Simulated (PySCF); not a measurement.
# C₄H₉NOSi₂: a tour of settings

Which settings matter for C₄H₉NOSi₂ (`N#C[C@H]1C[Si@@H](O[SiH3])C1`), and how do bad ones show?

Programs: PySCF 2.14.0, with density-fitted response routines of our own. Each step states its level of theory. These are calculated values for one molecule in the gas phase, unless marked as measured. Atoms count from 0, in the outputs and in this text.

## 1. The molecule as given

17 atoms, charge 0, multiplicity 1; geometry from: GFN2-xTB.

Bonds of the start (Å): N0–C1 1.14, C1–C2 1.43, C2–C3 1.55, C3–Si4 1.91, Si4–O5 1.61, O5–Si6 1.63, Si4–C7 1.91, C7–C2 1.55, C2–H8 1.09, C3–H9 1.09, C3–H10 1.09, Si4–H11 1.46, Si6–H12 1.46, Si6–H13 1.46, Si6–H14 1.46, C7–H15 1.09, C7–H16 1.09.

## 2. Nuclear shieldings: PBE0/pcSseg-1

What the job is given:

```
{"job": {"kind": "nmr", "xc": "PBE0", "basis": "pcSseg-1"}, "charge": 0, "multiplicity": 1}
N     -3.027228    -1.661731     1.552337
C     -2.403463    -1.300951     0.662635
C     -1.584993    -0.828027    -0.414830
C     -1.254485     0.683123    -0.303652
Si     0.585425     0.320537    -0.670030
O      1.697968     0.850588     0.367312
Si     2.431928     1.281558     1.758248
C     -0.151381    -1.420260    -0.392631
H     -2.082738    -1.047858    -1.362200
H     -1.827153     1.297176    -0.993975
H     -1.446388     1.055199     0.702469
H      1.102777     0.653825    -1.990177
H      3.836519     0.957442     1.531728
H      1.844734     0.505373     2.846995
H      2.187462     2.713947     1.907032
H      0.080113    -1.854818     0.579528
H      0.003907    -2.193091    -1.141238
```

Method: GIAO PBE0/pcSseg-1 NMR shielding, non-relativistic, gas phase.

Started as:

```console
> OMP_NUM_THREADS=1 python probes_run.py task.json out
```

The driver reads the jobs from task.json and runs them one after another.

The program printed:

```text
coarse grid: 15320 points
cycle   1  E = -866.0098757546  dE =  1.032e+00  |g| = 8.627e-01  |ddm| = 3.884e+00
cycle   2  E = -865.7316420691  dE =  2.782e-01  |g| = 1.469e+00  |ddm| = 1.880e+00
cycle   3  E = -866.1430591289  dE = -4.114e-01  |g| = 2.204e-01  |ddm| = 1.346e+00
cycle   4  E = -866.1525278936  dE = -9.469e-03  |g| = 9.210e-02  |ddm| = 2.204e-01
cycle   5  E = -866.1541228171  dE = -1.595e-03  |g| = 3.423e-02  |ddm| = 9.089e-02
cycle   6  E = -866.1543672800  dE = -2.445e-04  |g| = 5.632e-03  |ddm| = 2.922e-02
cycle   7  E = -866.1543744250  dE = -7.145e-06  |g| = 1.201e-03  |ddm| = 5.883e-03
final grid: 139232 points
cycle   8  E = -866.2109953953  dE = -1.926e-05  |g| = 1.062e-02  |ddm| = 2.640e-02
cycle   9  E = -866.2109655349  dE =  2.986e-05  |g| = 1.623e-02  |ddm| = 2.075e-02
cycle  10  E = -866.2110186929  dE = -5.316e-05  |g| = 1.210e-03  |ddm| = 1.288e-02
cycle  11  E = -866.2110189708  dE = -2.779e-07  |g| = 2.945e-04  |ddm| = 1.163e-03
cycle  12  E = -866.2110189855  dE = -1.463e-08  |g| = 1.303e-04  |ddm| = 2.612e-04
cycle  13  E = -866.2110189883  dE = -2.866e-09  |g| = 6.254e-05  |ddm| = 1.262e-04
cycle  14  E = -866.2110189892  dE = -8.397e-10  |g| = 8.450e-06  |ddm| = 5.271e-05
converged SCF energy = -866.2110189892

GIAO shielding tensors (ppm)
atom      isotropic    diamagn.    paramagn.     s11        s22        s33       span
  0 N      -27.498     340.489    -367.986   -187.487   -169.818    274.812    462.300
  1 C       57.771     259.924    -202.153    -64.669    -59.120    297.101    361.770
  2 C      173.259     255.835     -82.576    162.257    176.645    180.874     18.617
  3 C      154.804     256.451    -101.647    120.026    158.557    185.829     65.803
  4 Si     362.776     879.036    -516.260    323.775    336.788    427.764    103.989
  5 O      299.326     398.453     -99.128    226.935    319.112    351.930    124.995
  6 Si     389.217     879.544    -490.327    353.523    358.720    455.409    101.887
  7 C      155.232     256.334    -101.102    119.658    159.008    187.029     67.371
  8 H       29.206      29.949      -0.743     25.713     27.069     34.834      9.120
  9 H       29.609      31.642      -2.033     25.428     27.715     35.683     10.254
 10 H       29.604      33.380      -3.777     26.606     28.688     33.517      6.911
 11 H       26.353      29.003      -2.650     21.828     25.419     31.814      9.986
 12 H       26.533      28.091      -1.558     22.942     24.847     31.810      8.868
 13 H       26.379      30.137      -3.758     22.702     25.687     30.748      8.046
 14 H       26.512      28.737      -2.226     23.081     24.901     31.552      8.471
 15 H       29.550      33.201      -3.650     26.591     28.622     33.439      6.848
 16 H       29.628      31.526      -1.898     25.423     27.690     35.770     10.348
```

It took 24 s on 1 thread of AMD EPYC 9R14, shared host; peak memory 0.86 GiB.

Shifts follow as δ = σ(reference) − σ, with reference shieldings (ppm) from runs at the same level and on the same kind of geometry: ¹H TMS 31.72, ¹³C TMS 186.9, ²⁹Si TMS 349.2, ¹⁵N NH3 267.7, ¹⁷O H2O 336.1. The references are single molecules in the gas phase, so shifts against H2O, NH3, PH3, H3PO4 or CFCl3 are not on the usual liquid scales and can be off by tens of ppm. Atoms listed in one row are averaged.

```tsv
atoms	environment	σ (ppm)	δ (ppm)	δ scaled to CDCl3
C1	nitrile carbon	57.8	129.2	124.1
C3, C7	sp3 CH2 bonded to Si	155.0	31.9	29.2
C2	sp3 CH α to a nitrile	173.3	13.7	11.4
H11	hydrogen on a silicon bonded to 2 C, O, in a 4-membered ring	26.35	5.36	–
H12, H13, H14	hydrogen on a silicon bonded to O	26.47	5.24	–
H8	hydrogen on an sp3 CH α to a nitrile	29.21	2.51	2.47
H10, H15	hydrogen on an sp3 CH2 bonded to Si	29.58	2.14	2.12
H9, H16	hydrogen on an sp3 CH2 bonded to Si	29.62	2.10	2.08
N0	nitrile nitrogen	-27.5	295.2	–
Si4	silicon bonded to 2 C, O, H, in a 4-membered ring	362.8	-13.6	–
Si6	silicon bonded to O, 3 H	389.2	-40.1	–
O5	oxygen bonded to 2 Si	299.3	36.8	–
```

The scaled column applies a straight-line fit of computed shieldings to shifts measured in CDCl3 (root-mean-square error 0.16 ppm for H, 1.9 ppm for C).

Charges from the same density, by scheme (e):

```tsv
atoms	Mulliken	IAO	Hirshfeld	ESP fit
N0	-0.25	-0.26	-0.24	-0.43
C1	0.14	0.14	0.08	0.17
C2	-0.32	-0.14	-0.01	0.39
C3, C7	-0.47	-0.57	-0.16	-0.59
Si4	1.03	1.15	0.45	0.82
O5	-0.72	-0.87	-0.30	-0.50
Si6	0.72	0.89	0.41	0.58
```

Mayer bond orders: N0–C1 3.07, C1–C2 0.98, C2–C3 0.95, C3–Si4 0.89, Si4–O5 1.00, O5–Si6 0.89, Si4–C7 0.89, C7–C2 0.95.

Ring of atoms C2, C3, Si4, C7: NICS(0) -0.4, NICS(1) -1.5, NICS(1)zz 3.1 ppm (means of both faces). The ring holds saturated atoms, so no π current runs round it: these values come from its σ bonds, any local π bonds and neighbouring rings, and say nothing of aromaticity.

The two faces differ (NICS(1)zz 6.1 and 0.1 ppm, in the same order).

## 3. Excited states and response: PBE0/def2-SVPD

Same as in step 2 but for these lines:

```diff
@@ -1,2 +1,2 @@
-{"job": {"kind": "nmr", "xc": "PBE0", "basis": "pcSseg-1"}, "charge": 0, "multiplicity": 1}
+{"job": {"kind": "uv", "xc": "PBE0", "basis": "def2-SVPD", "nstates": 6, "ntriplets": 2}, "charge": 0, "multiplicity": 1}
 N     -3.027228    -1.661731     1.552337
```

Level: TDDFT PBE0/def2-SVPD, vertical, gas phase, core orbitals frozen in the response.

The program printed:

```text
coarse grid: 15320 points
cycle   1  E = -865.6294490866  dE =  9.814e-01  |g| = 8.183e-01  |ddm| = 6.783e+00
cycle   2  E = -865.3493961217  dE =  2.801e-01  |g| = 1.430e+00  |ddm| = 2.753e+00
cycle   3  E = -865.7577395613  dE = -4.083e-01  |g| = 2.040e-01  |ddm| = 1.769e+00
cycle   4  E = -865.7659615780  dE = -8.222e-03  |g| = 9.156e-02  |ddm| = 3.340e-01
cycle   5  E = -865.7675924197  dE = -1.631e-03  |g| = 3.338e-02  |ddm| = 1.545e-01
cycle   6  E = -865.7678446818  dE = -2.523e-04  |g| = 5.171e-03  |ddm| = 4.888e-02
cycle   7  E = -865.7678512273  dE = -6.545e-06  |g| = 1.016e-03  |ddm| = 1.452e-02
final grid: 139232 points
cycle   8  E = -865.8843783524  dE = -1.963e-05  |g| = 9.669e-03  |ddm| = 1.113e-01
cycle   9  E = -865.8843514100  dE =  2.694e-05  |g| = 1.487e-02  |ddm| = 3.093e-02
cycle  10  E = -865.8843992158  dE = -4.781e-05  |g| = 1.157e-03  |ddm| = 1.840e-02
cycle  11  E = -865.8843994957  dE = -2.799e-07  |g| = 2.661e-04  |ddm| = 1.891e-03
cycle  12  E = -865.8843995074  dE = -1.169e-08  |g| = 1.378e-04  |ddm| = 5.432e-04
cycle  13  E = -865.8843995110  dE = -3.582e-09  |g| = 5.530e-05  |ddm| = 2.016e-04
cycle  14  E = -865.8843995116  dE = -6.921e-10  |g| = 8.105e-06  |ddm| = 1.022e-04
converged SCF energy = -865.8843995116

Static polarisability (au): isotropic 99.756, principal 87.013 93.872 118.384

Singlet excitations
state   eV       nm        f      main configurations
  1   6.7824    182.8   0.00002   H->L 0.93
  2   6.9768    177.7   0.00027   H-1->L 0.91
  3   7.1910    172.4   0.00211   H-1->L+1 0.91
  4   7.2697    170.5   0.00640   H->L+2 0.89
  5   7.3136    169.5   0.14598   H->L+1 0.91
  6   7.5340    164.6   0.01230   H-1->L+2 0.85

Triplet excitations (Tamm-Dancoff, eV): 6.2968 6.5352
```

Run time: 38 s. Hardware: 1 thread of AMD EPYC 9R14, shared host; peak memory 0.93 GiB.

Frontier orbitals and where they lie:

```tsv
orbital	eV	atoms
HOMO−3	-9.42	N0 26 %, C1 20 %, O5 14 %
HOMO−2	-9.14	N0 37 %, C1 26 %, C2 11 %
HOMO−1	-8.40	O5 17 %, Si4 14 %, C7 11 %
HOMO	-8.21	C3 23 %, C7 22 %, Si4 17 %
LUMO	-0.26	Si6 32 %, Si4 15 %, H13 10 %
LUMO+1	0.20	Si4 20 %, N0 13 %, O5 11 %
LUMO+2	0.27	Si4 15 %, H8 11 %, C2 10 %
```

With each of the 6 states as a Gaussian band of 0.4 eV half-width at 1/e, the curve within the window shown has maxima at 169 nm (ε 6,600) L/(mol cm). Beyond the last state computed it falls off for lack of states. The curve at chosen wavelengths:

| nm | ε (L/mol/cm) |
| --- | --- |
| 158 | 1414 |
| 160 | 2401 |
| 161 | 2993 |
| 163 | 4268 |
| 165 | 5461 |
| 166 | 5943 |
| 168 | 6539 |
| 170 | 6555 |
| 171 | 6349 |
| 173 | 5595 |
| 175 | 4556 |
| 176 | 3998 |
| 178 | 2920 |
| 180 | 1995 |
| 182 | 1281 |
| 183 | 1005 |
| 185 | 593 |
| 187 | 333 |
| 188 | 245 |
| 190 | 128 |
| 192 | 64 |
| 193 | 45 |
| 195 | 21 |
| 197 | 10 |
| 198 | 7 |
| 200 | 3 |

Ground-state properties from the same run:

```tsv
property	computed
dipole moment (D)	3.96
polarisability (Å³)	14.78
HOMO–LUMO gap (eV)	7.95
−ε(HOMO) (eV)	8.21
```

## 4. Nuclear shieldings: wB97X/pcSseg-0

Same as in step 3 but for these lines:

```diff
@@ -1,2 +1,2 @@
-{"job": {"kind": "uv", "xc": "PBE0", "basis": "def2-SVPD", "nstates": 6, "ntriplets": 2}, "charge": 0, "multiplicity": 1}
+{"job": {"kind": "nmr", "xc": "wB97X", "basis": "pcSseg-0", "pop": false, "scf": {"guess": "atom", "aux": "def2-qzvpp-jkfit"}}, "charge": 0, "multiplicity": 1}
 N     -3.027228    -1.661731     1.552337
```

Level: GIAO wB97X/pcSseg-0 NMR shielding, non-relativistic, gas phase.

The program printed:

```text
final grid: 139232 points
cycle   1  E = -865.1852143876  dE =  2.724e+00  |g| = 1.077e+00  |ddm| = 4.886e+00
cycle   2  E = -865.1505151315  dE =  3.470e-02  |g| = 1.205e+00  |ddm| = 3.268e+00
cycle   3  E = -865.4171874243  dE = -2.667e-01  |g| = 1.688e-01  |ddm| = 1.779e+00
cycle   4  E = -865.4232547444  dE = -6.067e-03  |g| = 6.639e-02  |ddm| = 3.494e-01
cycle   5  E = -865.4241112942  dE = -8.565e-04  |g| = 2.128e-02  |ddm| = 1.019e-01
cycle   6  E = -865.4242053847  dE = -9.409e-05  |g| = 4.469e-03  |ddm| = 2.926e-02
cycle   7  E = -865.4242106705  dE = -5.286e-06  |g| = 9.004e-04  |ddm| = 9.083e-03
cycle   8  E = -865.4242110768  dE = -4.063e-07  |g| = 1.807e-04  |ddm| = 3.948e-03
cycle   9  E = -865.4242110934  dE = -1.668e-08  |g| = 5.444e-05  |ddm| = 8.729e-04
cycle  10  E = -865.4242110946  dE = -1.143e-09  |g| = 1.501e-05  |ddm| = 2.196e-04
cycle  11  E = -865.4242110947  dE = -9.709e-11  |g| = 4.027e-06  |ddm| = 6.063e-05
converged SCF energy = -865.4242110947

GIAO shielding tensors (ppm)
atom      isotropic    diamagn.    paramagn.     s11        s22        s33       span
  0 N      -29.009     319.387    -348.396   -191.876   -178.019    282.868    474.744
  1 C       58.608     281.261    -222.653    -64.556    -60.940    301.319    365.875
  2 C      184.934     253.245     -68.311    171.710    187.453    195.640     23.930
  3 C      168.379     258.384     -90.004    132.898    170.658    201.582     68.684
  4 Si     379.135     872.914    -493.779    340.806    351.177    445.421    104.615
  5 O      356.915     410.253     -53.337    219.560    405.532    445.653    226.093
  6 Si     425.943     876.278    -450.335    375.084    379.638    523.107    148.023
  7 C      168.981     258.386     -89.405    132.613    171.258    203.073     70.460
  8 H       31.274      32.285      -1.011     26.694     29.506     37.623     10.929
  9 H       31.140      33.592      -2.452     26.286     29.158     37.977     11.692
 10 H       31.501      32.738      -1.237     27.630     30.662     36.210      8.580
 11 H       27.656      28.521      -0.864     22.427     26.209     34.334     11.907
 12 H       27.705      28.543      -0.838     23.114     26.050     33.950     10.836
 13 H       27.694      28.932      -1.238     22.902     27.386     32.793      9.892
 14 H       27.780      28.602      -0.822     23.348     26.304     33.689     10.341
 15 H       31.413      32.660      -1.246     27.577     30.545     36.118      8.542
 16 H       31.162      33.557      -2.395     26.282     29.140     38.063     11.781
```

It took 12 s on 1 thread of AMD EPYC 9R14, shared host; peak memory 0.62 GiB.

Key values: δ C1 140.3, C3 30.3, C2 14.0, N0 298.9, H11 5.76, H12 5.69 ppm (means over like atoms).

(Part 1 of 2 ends here.)
